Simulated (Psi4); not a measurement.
# HSE06/def2-SVP (core potential) run of CH5In (InH2Me)

Aim: the vertical ionisation energy of CH5In (InH2Me) at HSE06/def2-SVP (core potential), from 2 runs. 

Program for the calculation: Psi4 1.11.

3 further runs of the same task are left out: 3 set aside as unsound or not needed.

**1. Starting point**

CH5In: 7 atoms, total charge 0, spin state singlet. SMILES: `[H][In]([H])[CH3]`. Geometry: a GFN2-xTB relaxation, a rough one for these elements and not checked as a minimum.

Bond lengths: In1–C4 2.214 Å, In1–H2 1.738 Å, In1–H3 1.738 Å, C4–H5 1.090 Å, C4–H6 1.090 Å, C4–H7 1.090 Å. Angles: In1–C4–H5 109.8°, In1–C4–H6 109.7°, In1–C4–H7 109.6°, H2–In1–C4 124.3°, H3–In1–C4 124.4°, H5–C4–H6 109.0°, H5–C4–H7 108.9°, H6–C4–H7 109.8°, H2–In1–H3 111.3°.

**2. A single-point energy at HSE06/def2-SVP (core potential)**

The input, calc.py:

```python
import psi4

psi4.set_memory('1600 MB')
psi4.set_num_threads(1)
psi4.set_output_file('output.dat', False)

m = psi4.geometry("""
0 1
In     0.568590     0.991370    -0.000130
H      2.300860     1.125080     0.031680
H     -0.185750     2.556250    -0.041890
C     -0.534230    -0.928610     0.003940
H     -0.624570    -1.305480    -1.014910
H     -1.532210    -0.778420     0.416970
H      0.007300    -1.660190     0.604340
symmetry c1
no_reorient
no_com
""")

psi4.set_options({
    'basis': 'def2-SVP',
    'puream': True,
    'e_convergence': 1e-09,
    'd_convergence': 1e-08,
    'scf_type': 'pk',
    'dft_radial_points': 99,
    'dft_spherical_points': 590,
})

energy_value = psi4.energy("hse06")
print(f'hse06 energy: {energy_value:.10f} Eh')
```

Started as:

```
python calc.py
```

output.dat:

```text
[...]
    !!!  WARNING: ECP capability is in beta. Please check occupations closely.  !!!
[...]
  Running in c1 symmetry.
[...]
  Nuclear repulsion =   67.333474709925611
[...]
  Multiplicity = 1
[...]
  Nalpha       = 16
  Nbeta        = 16
[...]
    Number of basis functions: 65
[...]
   @RKS iter   1:  -230.83293791157476   -9.39336e-01   1.09505e-02 ADIIS/DIIS
[...]
   @RKS iter  10:  -231.11756236433479   -5.96856e-13   7.16598e-09 DIIS
[...]
    Orbital Energies [Eh]
    ---------------------
    Doubly Occupied:
       1A    -10.210926     2A     -4.692563     3A     -3.094977
       4A     -3.082324     5A     -3.081334     6A     -0.766163
       7A     -0.757750     8A     -0.757522     9A     -0.754753
      10A     -0.754667    11A     -0.666002    12A     -0.405366
      13A     -0.392447    14A     -0.391891    15A     -0.267103
      16A     -0.264856
[...]
  @RKS Final Energy:  -231.11756236433479
   => Energetics <=
    Nuclear Repulsion Energy =             67.3334747099256106
    One-Electron Energy =                -522.9078966382282943
    Two-Electron Energy =                 243.1720377350749800
    DFT Exchange-Correlation Energy =     -18.7151781711070910
    Empirical Dispersion Energy =           0.0000000000000000
    VV10 Nonlocal Energy =                  0.0000000000000000
    Total Energy =                       -231.1175623643347876
[...]
 Multipole Moments:
 ------------------------------------------------------------------------------------
     Multipole            Electronic (a.u.)      Nuclear  (a.u.)        Total (a.u.)
 ------------------------------------------------------------------------------------
 L = 1.  Multiply by 2.5417464519 to convert [e a0] to [Debye]
 Dipole X            :        -16.6248951           16.4418267           -0.1830683
 Dipole Y            :        -29.0124539           28.6942629           -0.3181910
 Dipole Z            :         -0.0302521            0.0323143            0.0020623
 Magnitude           :                                                    0.3671019
[...]
```

The script printed:

```text
hse06 energy: -231.1175623643 Eh
```

It took 18 s on 1 thread of Intel Xeon 6975P-C (Granite Rapids), shared host; peak memory 0.91 GiB.

**3. The doublet cation, same level**

The input, job.json:

```json
{
  "schema_name": "qcschema_input",
  "schema_version": 1,
  "molecule": {
    "schema_name": "qcschema_molecule",
    "schema_version": 2,
    "symbols": ["In", "H", "H", "C", "H", "H", "H"],
    "geometry": [1.07447938, 1.87341779, -0.00024566, 4.34799525, 2.12609307, 0.05986652, -0.35101663, 4.83061241, -0.07916063, -1.00954839, -1.75481858, 0.00744552, -1.18026625, -2.46699966, -1.91790194, -2.89545727, -1.47100061, 0.7879591, 0.013795, -3.13730441, 1.14203709],
    "molecular_charge": 1,
    "molecular_multiplicity": 2,
    "fix_symmetry": "c1"
  },
  "driver": "energy",
  "model": {
    "method": "hse06",
    "basis": "def2-SVP"
  },
  "keywords": {
    "reference": "uks",
    "puream": true,
    "e_convergence": 1e-09,
    "d_convergence": 1e-08,
    "scf_type": "pk",
    "dft_radial_points": 99,
    "dft_spherical_points": 590,
    "maxiter": 200
  }
}
```

Started as:

```
psi4 --qcschema job.json -n 1 --memory 1600MB
```

stdout:

```text
[...]
    !!!  WARNING: ECP capability is in beta. Please check occupations closely.  !!!
[...]
  Running in c1 symmetry.
[...]
  Nuclear repulsion =   67.333474684289087
[...]
  Multiplicity = 2
[...]
  Nalpha       = 16
  Nbeta        = 15
[...]
    Number of basis functions: 65
[...]
   @UKS iter   1:  -230.47709674816659   -5.48850e-01   1.05096e-02 DIIS/ADIIS
[...]
   @UKS iter  21:  -230.75912879772068   -3.95261e-10   4.14849e-09 DIIS
[...]
   @S^2 Observed:                7.580682740E-01
[...]
    Orbital Energies [Eh]
    ---------------------
    Alpha Occupied:
       1A    -10.498299     2A     -4.947573     3A     -3.346058
       4A     -3.343595     5A     -3.334227     6A     -1.029032
       7A     -1.015086     8A     -1.013054     9A     -1.008814
      10A     -1.005946    11A     -0.941358    12A     -0.657093
      13A     -0.653866    14A     -0.653226    15A     -0.551448
      16A     -0.497806
    Alpha Virtual:
      17A     -0.277135    18A     -0.236121    19A     -0.135993
      20A     -0.131175    21A     -0.094756    22A     -0.077607
      23A     -0.075523    24A     -0.029180    25A     -0.009244
[...]
  @UKS Final Energy:  -230.75912879772068
   => Energetics <=
    Nuclear Repulsion Energy =             67.3334746842890866
    One-Electron Energy =                -514.7295910071593426
    Two-Electron Energy =                 235.1206614570691613
    DFT Exchange-Correlation Energy =     -18.4836739319195615
    Empirical Dispersion Energy =           0.0000000000000000
    VV10 Nonlocal Energy =                  0.0000000000000000
    Total Energy =                       -230.7591287977206775
[...]
 Multipole Moments:
 ------------------------------------------------------------------------------------
     Multipole            Electronic (a.u.)      Nuclear  (a.u.)        Total (a.u.)
 ------------------------------------------------------------------------------------
 L = 1.  Multiply by 2.5417464519 to convert [e a0] to [Debye]
 Dipole X            :          9.8974733          -10.5472352           -0.6497619
 Dipole Y            :         17.1948854          -18.3771215           -1.1822361
 Dipole Z            :         -0.0177380            0.0192511            0.0015131
 Magnitude           :                                                    1.3490274
[...]
```

The result, in JSON:

```text
{
 "driver": "energy",
 "model": {
  "method": "hse06",
  "basis": "def2-SVP"
 },
 "success": true,
 "return_result": -230.75912879772068,
 "properties": {
  "calcinfo_nbasis": 65,
  "calcinfo_nmo": 65,
  "calcinfo_nalpha": 16,
  "calcinfo_nbeta": 15,
  "calcinfo_natom": 7,
  "nuclear_repulsion_energy": 67.33347468428909,
  "return_energy": -230.75912879772068,
  "scf_one_electron_energy": -514.7295910071593,
  "scf_two_electron_energy": 235.12066145706916,
  "scf_xc_energy": -18.48367393191956,
  "scf_dipole_moment": [-0.6497619450773104, -1.1822360908109957, 0.0015130869038535444],
  "scf_total_energy": -230.75912879772068,
  "scf_iterations": 21
 }
}
```

It took 40 s on 1 thread of Intel Xeon 6975P-C (Granite Rapids), shared host; peak memory 0.91 GiB.

**4. Results**

At HSE06/def2-SVP (core potential):

| quantity | value |
| --- | --- |
| singlet CH5In: total energy | -231.11756 Eh |
| singlet CH5In: dipole moment | 0.93 D |
| singlet CH5In: HOMO energy | -7.21 eV |
| singlet CH5In: LUMO energy | -1.93 eV |
| singlet CH5In: HOMO–LUMO gap | 5.28 eV |
| doublet cation: total energy | -230.75913 Eh |
| doublet cation: HOMO energy (highest over α and β) | -13.00 eV |
| doublet cation: LUMO energy (lowest over α and β) | -12.28 eV |
| doublet cation: ⟨S²⟩ | 0.758 |
| vertical ionisation energy (to the doublet cation) | 9.753 eV |

**Reading.** Removing an electron at fixed nuclei costs 9.75 eV (225 kcal/mol). −ε(HOMO) before ionisation, 7.21 eV, is 2.55 eV below this ionisation energy.
